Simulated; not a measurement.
# In2SbN: a single-point run

The task is a single-point run on In2SbN. The structure is shown as the input types it. The cell is built on a prototype (ordering on wurtzite) and needn't be the phase found in nature.

Method: density functional or hybrid calculation with the settings of its input, plane waves (as first typed).

### Step 1. The system as given

The structure is trigonal, space group P3m1 (No. 156). Conventional cell: a = 3.923 Å, b = 3.923 Å, c = 7.180 Å, α = 90.00°, β = 90.00°, γ = 120.00°. Around N (site symmetry 3m) lie 4 In at 2.15 to 2.32 Å. Sb (site symmetry 3m) is surrounded by 4 In at 2.77 to 2.94 Å. In (site symmetry 3m) has 1 N at 2.15 Å as nearest neighbours. In (site symmetry 3m) has 3 N at 2.32 Å as nearest neighbours.

Structure file:

```cif
data_structure
_symmetry_space_group_name_H-M 'P3m1'
_symmetry_Int_Tables_number 156
_cell_length_a 3.9227
_cell_length_b 3.9227
_cell_length_c 7.1797
_cell_angle_alpha 90.000
_cell_angle_beta 90.000
_cell_angle_gamma 120.000
_cell_volume 95.68
loop_
_atom_site_label
_atom_site_type_symbol
_atom_site_symmetry_multiplicity
_atom_site_Wyckoff_symbol
_atom_site_fract_x
_atom_site_fract_y
_atom_site_fract_z
_atom_site_occupancy
N1 N 1 a 0.00000 0.00000 0.00055 1
Sb1 Sb 1 c 0.66667 0.33333 0.47888 1
In1 In 1 a 0.00000 0.00000 0.70067 1
In2 In 1 c 0.66667 0.33333 0.06990 1
```

### Step 2. The run

input.yaml

```yaml
crystal:
  lattice:
    - [3.9227243676, 0.0, 0.0]
    - [-1.9613621838, 3.3971789544, 0.0]
    - [0.0, 0.0, 7.179670452]
  atoms:
    - { symbol: "N", position: [0.6666666667, 0.3333333333, 0.0005517348] }
    - { symbol: Sb, position: [0.3333333333, 0.6666666667, 0.478877857] }
    - { symbol: In, position: [0.6666666667, 0.3333333333, 0.7006669618] }
    - { symbol: In, position: [0.3333333333, 0.6666666667, 0.0699034464] }
kpoints:
  mp_grid: { grid: [6, 6, 4] }
hamiltonian:
  xc: r2scan
scf:
  occupations: { method: fermi_dirac, width: 0.02 }
  n_extra_bands: 5
  convergence: { dr2_threshold: 1.0 }
  max_iter: 70
output:
  forces: true
  stress: true
  eigenvalues: true
```

Command:

```console
dft run input.yaml --threads 4 --pin off --max-ram 3686MiB --backend cpu --events-out ev --progress --plain --runs-dir out
```

Log, cut to the lines that bear on the results:

```text
Warning: scf.convergence.dr2_threshold = 1e0 eV is looser than this run's default, which is 1e-7 eV or tighter. The error in the forces grows as the threshold's square root, so leave the key out unless less accurate forces are enough
Warning: output.stress: scf.convergence.dr2_threshold = 1e0 eV is looser than the 4e-10 eV advised for a printed stress (1e-10 eV for each atom of the cell: 4). What an SCF threshold leaves in a stress goes as its square root, and in the free energy as the threshold itself, and one [...]
Warning: RAYON_NUM_THREADS=4 ignored (pool sized by the plan → 4); use --threads N
scf.n_extra_bands = 5 over 23 filled bands (N_el = 46.0): the run solves 28 bands
[...]
Pseudopotentials: kind: paw
Pseudopotential: N, paw, valence charge 5, recommended cutoff 500 eV (meta_gga), N.paw
Pseudopotential: Sb, paw, valence charge 15, recommended cutoff 500 eV (meta_gga), Sb.paw
Pseudopotential: In, paw, valence charge 13, recommended cutoff 500 eV (meta_gga), In.paw
Functional definition: r2SCAN
[...]
Crystal: 4 atoms, lattice volume = 95.678 Å³
Basis set: ecut = 500 eV, 2385 PW (Γ), exchange–correlation on 120×120×216 points (64 copies of the dense FFT grid, shifted against one another)
Bands: 28, of which v1, the nominal top of the filled ones, is band 23 counted from 1 (22 counted from 0)
Symmetry: 6 space group operations
Space group: P3m1 (ITA 156), of the structure as read, at distance tolerance 4.6e-5 Å
k-points: 24 of 144 (time reversal used)
[...]
SCF iter   1: F=—  HF=-18106.665073 eV  |F-HF|=—  |Δ(HF+E_count)|=         —  Δρ=7.60e-3  dr2=4.40e-2  dr2_τ=4.05e-2  ethr=9.44e-5  ⟨swp⟩=1.1  Hψ=4239  notcnv=0
[...]
SCF iter   6: F=-18106.688245 eV  HF=-18106.688246 eV  |F-HF|=1.28e-6  |Δ(HF+E_count)|=   6.96e-6  Δρ=3.05e-5  dr2=2.87e-6  dr2_τ=4.23e-8  ethr=6.93e-8  ⟨swp⟩=3.2  Hψ=2611  notcnv=0
[...]
SCF converged after 6 iterations
Free energy (F): -18106.688245 eV
[...]
E sigma→0 (E₀):  -18106.687042 eV
Entropy (-TS):   -0.002407 eV (-0.602 meV/atom)
Fermi energy:    9.356302 eV
[...]
--- Forces (eV/Å), atoms counted from 1 ---
  atom   1  N     -0.00000000    -0.00000000    -0.00083793
  atom   2  Sb    -0.00000000    -0.00000000    -0.00078698
  atom   3  In    -0.00000000     0.00000000     0.00237409
  atom   4  In    -0.00000000    -0.00000000    -0.00064611
[...]
--- Stress (GPa, compression-positive) ---
       -0.004092      -0.000000       0.000000
       -0.000000      -0.004092      -0.000000
        0.000000      -0.000000      -0.002695
  P = ⅓ Tr σ = -0.0036 GPa (-0.036 kbar)
--- Band table (eV; the first three rows and the last of 24) ---
  k-point 0: bands = ["-20.5449", "-20.5449", "-20.5361", "-20.5168", "-20.5168", "-7.5287", "-6.4872", "-6.4803", "-6.4803", "-6.4231", "-6.4231", "-6.3530", "-6.3530", "-6.2302", "-6.2302", "-5.3892", "-2.3657", "2.1658", "6.5474", "6.6033", "6.6033", "7.1308", "10.2267", "10.2267", [...]
[...]
```

It took 8.6 s on 4 threads of Arm Neoverse N1, shared host; peak memory 0.63 GiB.

### Step 3. Checking the result

The program finished normally, with warnings (force scf threshold loose, stress scf threshold loose). Its log warns: «scf.convergence.dr2_threshold = 1e0 eV is looser than this run's default, which is 1e-7 eV or tighter. The error in the forces grows as the threshold's square root ...»

Look at the input: scf.convergence.dr2_threshold is 1.0. The tolerance lets an unconverged density pass as converged.

To check: delete scf.convergence.dr2_threshold (the default then holds).

### Step 4. Second run, to compare

Besides the cure, the input differs in scf.max_iter, output requests.

input.yaml: that of step 2 with these lines changed.

```diff
@@ -17,4 +17,2 @@
   n_extra_bands: 5
-  convergence: { dr2_threshold: 1.0 }
-  max_iter: 70
 output:
@@ -23 +21,5 @@
   eigenvalues: true
+  write_density: true
+  write_potential: true
+  elf: true
+  volumetric_format: npy
```

Command:

```console
dft run input.yaml --threads 4 --pin off --max-ram 3686MiB --backend cpu --events-out ev --progress --plain --runs-dir out
```

The main lines of its log:

```text
[...]
Basis set: ecut = 500 eV, 2385 PW (Γ), exchange–correlation on 120×120×216 points (64 copies of the dense FFT grid, shifted against one another)
[...]
k-points: 24 of 144 (time reversal used)
[...]
SCF iter   1: F=—  HF=-18106.665800 eV  |F-HF|=—  |Δ(HF+E_count)|=         —  Δρ=7.65e-3  dr2=4.34e-2  dr2_τ=4.06e-2  ethr=1.77e-3  ⟨swp⟩=7.2  Hψ=3402  notcnv=0
preconditioner: auto → LDOS  [insulator: Δε(μ)=0.046 eV  Ē_g=14.404 eV  σ=0.020 eV  W_gap=0.52  n_scr=22 (ndim 8)  ℏωp=22.8 eV  f_vac=0.023  D(μ)=1.91/eV (n_scr^D=10)  ε∞_Penn≈3.5  β→1.0]
SCF iter   2: F=—  HF=-18106.694963 eV  |F-HF|=—  |Δ(HF+E_count)|=   2.92e-2  Δρ=4.27e-3  dr2=1.86e-2  dr2_τ=4.92e-4  ethr=9.44e-5  ⟨swp⟩=3.0  Hψ=1506  notcnv=0  defer=14
[...]
SCF iter   7: F=—  HF=-18106.688247 eV  |F-HF|=—  |Δ(HF+E_count)|=   9.58e-8  Δρ=1.47e-5  dr2=3.66e-7  dr2_τ=5.66e-9  ethr=6.12e-9  ⟨swp⟩=3.0  Hψ=1103  notcnv=0  defer=14
SCF iter   8: F=-18106.688247 eV  HF=-18106.688247 eV  |F-HF|=2.37e-8  |Δ(HF+E_count)|=   4.51e-8  Δρ=5.35e-6  dr2=4.36e-8  dr2_τ=8.80e-10  ethr=2.17e-10  ⟨swp⟩=12.6  Hψ=5414  notcnv=0
[...]
SCF converged after 8 iterations
Free energy (F): -18106.688247 eV
[...]
E sigma→0 (E₀):  -18106.687042 eV
[...]
Fermi energy:    9.356052 eV
[...]
  P = ⅓ Tr σ = -0.0032 GPa (-0.032 kbar)
[...]
```

Wall time 11 s (4 threads of Arm Neoverse N1, shared host); peak memory 0.62 GiB.

Density in a lattice plane of the grid's cell (edges 3.92 and 7.18 Å, at 0.333 of the third edge), which holds N and In.

Ten even steps from '0' (0.02 e/Å³) to '9' (11.73 e/Å³):
```
00000000122100
00000000000000
00000000000000
00000000111000
00000001365200
00000002698410
00000001365200
00000000111000
00000000000000
00000000000000
00000000000000
00000000000000
00000000000000
00000000000000
00000000000000
00000000000000
00000000000000
00000000000000
00000000122100
00000001222100
```
Columns run along the first of these edges and rows up along the second, over one cell in 14 and 20 even steps from the bottom left corner. Atoms in the plane (fractional): N at (0.67, 0.00), In at (0.67, 0.70).

ELF in the same plane.

Values, 12 rows by 6 columns:
```
0.22 0.12 0.22 0.70 0.83 0.69
0.14 0.06 0.14 0.18 0.18 0.18
0.21 0.15 0.21 0.24 0.01 0.23
0.29 0.40 0.30 0.20 0.00 0.19
0.55 0.55 0.54 0.23 0.27 0.23
0.55 0.44 0.53 0.35 0.22 0.35
0.54 0.50 0.52 0.21 0.06 0.21
0.43 0.58 0.43 0.08 0.02 0.08
0.14 0.25 0.14 0.03 0.02 0.03
0.15 0.20 0.15 0.25 0.44 0.25
0.18 0.21 0.20 0.76 0.82 0.75
0.26 0.17 0.28 0.81 0.11 0.80
```
Columns run along the first of these edges and rows up along the second, over one cell in 6 and 12 even steps from the bottom left corner. Atoms in the plane (fractional): N at (0.67, 0.00), In at (0.67, 0.70).

Both are smooth fields of the valence electrons: close to the nuclei they are not physical.

The highest ELF values outside the cores: 0.85 in the shell around N, 0.7 Å from N; 0.67 beside Sb, off the lines to its neighbours, 1.4 Å from Sb; 0.67 on the Sb–In line, 1.3 Å from Sb.

| run | ending | energy change | pressure (GPa) | gap (eV) | force (eV/Å) | cycles | time |
| --- | --- | --- | --- | --- | --- | --- | --- |
| first try | converged | 0.0 meV/atom | 0.0 | 0.00 | 0.00 | 6 | 8.6 s |
| second try | converged | 0 | 0.0 | 0.00 | 0.00 | 8 | 11 s |

### Step 5. Summary of results

```
                           quantity                      value
                          first try    converged, 6 SCF cycles
                 setting under test          dr2_threshold 1.0
                         second try    converged, 8 SCF cycles
energy (zero set by the potentials)             -18106.6882 eV
                           pressure                   0.00 GPa
                    gap on the mesh  none (metal on this mesh)
                      largest force                 0.002 eV/Å
```

Both runs end at the same energy: the doubtful setting did not spoil the result here.
